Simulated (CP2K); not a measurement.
**GeSiH4F2 (SMILES F[SiH](F)[GeH3]) at revPBE-D3(BJ)/TZV2P-MOLOPT-PBE-GTH (core potential)**

What is the energy change on altering one bond length of GeSiH4F2 at revPBE-D3(BJ)/TZV2P-MOLOPT-PBE-GTH (core potential)? 

Program for the calculation: CP2K 2026.2.

## 1. The structure to begin with

GeSiH4F2 has 8 atoms, charge 0, and is taken as a singlet. As SMILES, `F[SiH](F)[GeH3]`. The coordinates come from a PBE0-D4/def2-TZVP relaxation.

Bond lengths: F1–Si2 1.592 Å, Si2–F3 1.592 Å, Si2–Ge4 2.377 Å, Si2–H5 1.481 Å, Ge4–H6 1.536 Å, Ge4–H7 1.534 Å, Ge4–H8 1.536 Å. Some angles: F1–Si2–F3 107.0°, F1–Si2–Ge4 109.5°, F3–Si2–Ge4 109.5°, F1–Si2–H5 107.4°, F3–Si2–H5 107.4°, Ge4–Si2–H5 115.8°, Si2–Ge4–H6 109.5°, Si2–Ge4–H7 110.3°, Si2–Ge4–H8 109.5°, H6–Ge4–H7 109.3°.

## 2. A single-point energy at revPBE-D3(BJ)/TZV2P-MOLOPT-PBE-GTH (core potential)

Contents of calc.inp:

```
&GLOBAL
   PROJECT_NAME calc
   RUN_TYPE ENERGY
   PRINT_LEVEL MEDIUM
&END

&FORCE_EVAL
   METHOD QS
   &DFT
      BASIS_SET_FILE_NAME BASIS_MOLOPT_UZH
      POTENTIAL_FILE_NAME POTENTIAL_UZH
      CHARGE 0
      MULTIPLICITY 1
      &QS
         METHOD GPW
         EPS_DEFAULT 1.0E-10
      &END
      &MGRID
         CUTOFF 400
         REL_CUTOFF 50
         NGRIDS 4
      &END
      ! cluster boundary conditions
      &POISSON
         PERIODIC NONE
         POISSON_SOLVER MULTIPOLE
      &END
      &SCF
         SCF_GUESS ATOMIC
         EPS_SCF 1.0E-06
         MAX_SCF 40
         &OT ON
            MINIMIZER CG
            PRECONDITIONER FULL_SINGLE_INVERSE
         &END
         &OUTER_SCF
            EPS_SCF 1.0E-06
            MAX_SCF 5
         &END
      &END
      ! exchange and correlation
      &XC
         &XC_FUNCTIONAL
            &PBE
               PARAMETRIZATION REVPBE
            &END
         &END
         &VDW_POTENTIAL
            POTENTIAL_TYPE PAIR_POTENTIAL
            &PAIR_POTENTIAL
               TYPE DFTD3(BJ)
               PARAMETER_FILE_NAME dftd3.dat
               REFERENCE_FUNCTIONAL revPBE
               R_CUTOFF 15
            &END
         &END
      &END
      &PRINT
         &MOMENTS
            PERIODIC F
            REFERENCE COM
            MAX_MOMENT 1
         &END
         &MO_CUBES
            NLUMO 3
            NHOMO -1
            WRITE_CUBE F
         &END
         &HIRSHFELD OFF
         &END
      &END
   &END
   &SUBSYS
      &CELL
         ABC [angstrom] 11 9.8 9.4
         PERIODIC NONE
      &END
      &COORD
         F      1.301800    -1.418600     1.197400
         Si     1.139900    -0.126600     0.280900
         F      1.983100    -0.386400    -1.044700
         Ge    -1.151500     0.164400    -0.281300
         H      1.776500     1.004200     0.994900
         H     -1.970000     0.389600     0.998800
         H     -1.682300    -1.076600    -1.011200
         H     -1.305500     1.392900    -1.190400
      &END
      &TOPOLOGY
         &CENTER_COORDINATES
         &END
      &END
      &KIND F
         BASIS_SET TZV2P-MOLOPT-PBE-GTH-q7
         POTENTIAL GTH-PBE-q7
      &END
      &KIND Si
         BASIS_SET TZV2P-MOLOPT-PBE-GTH-q4
         POTENTIAL GTH-PBE-q4
      &END
      &KIND Ge
         BASIS_SET TZV2P-MOLOPT-PBE-GTH-q4
         POTENTIAL GTH-PBE-q4
      &END
      &KIND H
         BASIS_SET TZV2P-MOLOPT-PBE-GTH-q1
         POTENTIAL GTH-PBE-q1
      &END
   &END
&END
```

On the command line:

```sh
OMP_NUM_THREADS=1 cp2k.psmp calc.inp > calc.out
```

What it wrote:

```text
CP2K| version string:                                       CP2K version 2026.2
[...]
 GLOBAL| Method name                                                        CP2K
[...]
 GLOBAL| Run type                                                         ENERGY
[...]
 DFT| Spin restricted Kohn-Sham (RKS) calculation                            RKS
 DFT| Multiplicity                                                             1
[...]
 DFT| Charge                                                                   0
[...]
 FUNCTIONAL| PBE:
[...]
 QS| Method:                                                                 GPW
[...]
 QS| Density cutoff [a.u.]:                                                200.0
[...]
 QS| Relative density cutoff [a.u.]:                                        25.0
[...]
                             - Atoms:                                          8
[...]
                             - Spherical basis functions:                    172
[...]
 Number of electrons:                                                         26
[...]
     1 OT CG       0.80E-01    1.3     0.11606075       -56.6015594443 -5.66E+01
[...]
    34 OT CG       0.10E+00    1.3     0.00000079       -58.8703365668 -1.52E-10
  *** SCF run converged in    34 steps ***
[...]
  Overlap energy of the core charge distribution:               0.00000201688745
  Self energy of the core charge distribution:               -152.94167755821303
  Core Hamiltonian energy:                                     42.56834160800898
  Hartree energy:                                              64.75428143735655
  Exchange-correlation energy:                                -13.23877204813851
  Dispersion energy:                                           -0.01251202268208
  Total energy:                                               -58.87033656678065
[...]
                     Mulliken Population Analysis
 #  Atom  Element  Kind  Atomic population                           Net charge
       1     F        1          7.346044                             -0.346044
       2     Si       2          3.072759                              0.927241
       3     F        1          7.346388                             -0.346388
       4     Ge       3          3.817994                              0.182006
       5     H        4          1.082920                             -0.082920
       6     H        4          1.112170                             -0.112170
       7     H        4          1.108932                             -0.108932
       8     H        4          1.112793                             -0.112793
 # Total charge                             26.000000                  0.000000
[...]
  Dipole moment [Debye]
    X= -0.1013088E+01 Y=  0.1091999E+01 Z=  0.1912168E+00  Total=      1.5017897
[...]
 HOMO - LUMO gap [eV] :    6.230085
 ENERGY| Total FORCE_EVAL ( QS ) energy [hartree]            -58.870336566780651
[...]
```

Wall time 76 s (1 thread of Arm Neoverse V1, shared host); peak memory 0.81 GiB.

## 3. The distorted shape

Changes to calc.inp since step 2:

```diff
@@ -1,3 +1,3 @@
 &GLOBAL
-   PROJECT_NAME calc
+   PROJECT calc
    RUN_TYPE ENERGY
@@ -11,4 +11,2 @@
       POTENTIAL_FILE_NAME POTENTIAL_UZH
-      CHARGE 0
-      MULTIPLICITY 1
       &QS
@@ -22,3 +20,2 @@
       &END
-      ! cluster boundary conditions
       &POISSON
@@ -30,6 +27,6 @@
          EPS_SCF 1.0E-06
-         MAX_SCF 40
-         &OT ON
-            MINIMIZER CG
-            PRECONDITIONER FULL_SINGLE_INVERSE
+         MAX_SCF 30
+         &OT
+            MINIMIZER DIIS
+            PRECONDITIONER FULL_ALL
          &END
@@ -40,3 +37,2 @@
       &END
-      ! exchange and correlation
       &XC
@@ -64,3 +60,3 @@
          &MO_CUBES
-            NLUMO 3
+            NLUMO 5
             NHOMO -1
@@ -74,3 +70,3 @@
       &CELL
-         ABC [angstrom] 11 9.8 9.4
+         ABC 11.1 9.8 9.4
          PERIODIC NONE
@@ -78,10 +74,10 @@
       &COORD
-         F      1.301800    -1.418600     1.197400
-         Si     1.139900    -0.126600     0.280900
+         F      1.175344    -1.379637     1.396202
+         Si     1.013444    -0.087637     0.479702
          F      1.983100    -0.386400    -1.044700
-         Ge    -1.151500     0.164400    -0.281300
-         H      1.776500     1.004200     0.994900
-         H     -1.970000     0.389600     0.998800
-         H     -1.682300    -1.076600    -1.011200
-         H     -1.305500     1.392900    -1.190400
+         Ge    -1.277956     0.203363    -0.082498
+         H      1.650044     1.043163     1.193702
+         H     -2.096456     0.428563     1.197602
+         H     -1.808756    -1.037637    -0.812398
+         H     -1.431956     1.431863    -0.991598
       &END
```

On the command line:

```sh
OMP_NUM_THREADS=1 cp2k.psmp -i calc.inp > calc.out 2>&1
```

What it wrote, cut to the lines that bear on the results:

```text
CP2K| version string:                                       CP2K version 2026.2
[...]
 GLOBAL| Method name                                                        CP2K
[...]
 GLOBAL| Run type                                                         ENERGY
[...]
 DFT| Spin restricted Kohn-Sham (RKS) calculation                            RKS
 DFT| Multiplicity                                                             1
[...]
 DFT| Charge                                                                   0
[...]
 FUNCTIONAL| PBE:
[...]
 QS| Method:                                                                 GPW
[...]
 QS| Density cutoff [a.u.]:                                                200.0
[...]
 QS| Relative density cutoff [a.u.]:                                        25.0
[...]
                             - Atoms:                                          8
[...]
                             - Spherical basis functions:                    172
[...]
 Number of electrons:                                                         26
[...]
     1 OT DIIS     0.15E+00    1.3     0.09607538       -56.9704883181 -5.70E+01
[...]
    24 OT DIIS     0.15E+00    1.3     0.00000072       -58.8513255108 -1.47E-10
  *** SCF run converged in    24 steps ***
[...]
  Overlap energy of the core charge distribution:               0.00000200950785
  Self energy of the core charge distribution:               -152.94167755821303
  Core Hamiltonian energy:                                     42.28725207921665
  Hartree energy:                                              64.97892191538969
  Exchange-correlation energy:                                -13.16351017083898
  Dispersion energy:                                           -0.01231378587508
  Total energy:                                               -58.85132551081291
[...]
                     Mulliken Population Analysis
 #  Atom  Element  Kind  Atomic population                           Net charge
       1     F        1          7.331180                             -0.331180
       2     Si       2          3.029378                              0.970622
       3     F        1          7.460353                             -0.460353
[...]
  Dipole moment [Debye]
    X= -0.1866039E+01 Y=  0.1318324E+01 Z=  0.1041985E+01  Total=      2.5111374
[...]
 HOMO - LUMO gap [eV] :    5.916827
 ENERGY| Total FORCE_EVAL ( QS ) energy [hartree]            -58.851325510812906
[...]
```

Run time: 35 s. Hardware: 1 thread of Arm Neoverse V1, shared host; peak memory 0.81 GiB.

## 4. Results

At revPBE-D3(BJ)/TZV2P-MOLOPT-PBE-GTH (core potential):

| quantity | value |
| --- | --- |
| first shape: total energy | -58.87034 Eh |
| first shape: dipole moment | 1.50 D |
| first shape: HOMO energy | -7.25 eV |
| first shape: LUMO energy | -1.02 eV |
| first shape: HOMO–LUMO gap | 6.23 eV |
| first shape: dispersion energy | -32.85 kJ/mol |
| distorted shape: total energy | -58.85133 Eh |
| distorted shape: dipole moment | 2.51 D |
| distorted shape: HOMO energy | -7.51 eV |
| distorted shape: LUMO energy | -1.60 eV |
| distorted shape: HOMO–LUMO gap | 5.92 eV |
| distorted shape: dispersion energy | -32.33 kJ/mol |
| energy change with the Si2–F3 bond stretched from 1.592 to 1.831 Å | 0.517 eV |

In words: With the Si2–F3 bond stretched from 1.592 to 1.831 Å the energy rises by 0.52 eV (49.9 kJ/mol). The first shape isn't relaxed at this level, so the change isn't measured from a minimum.
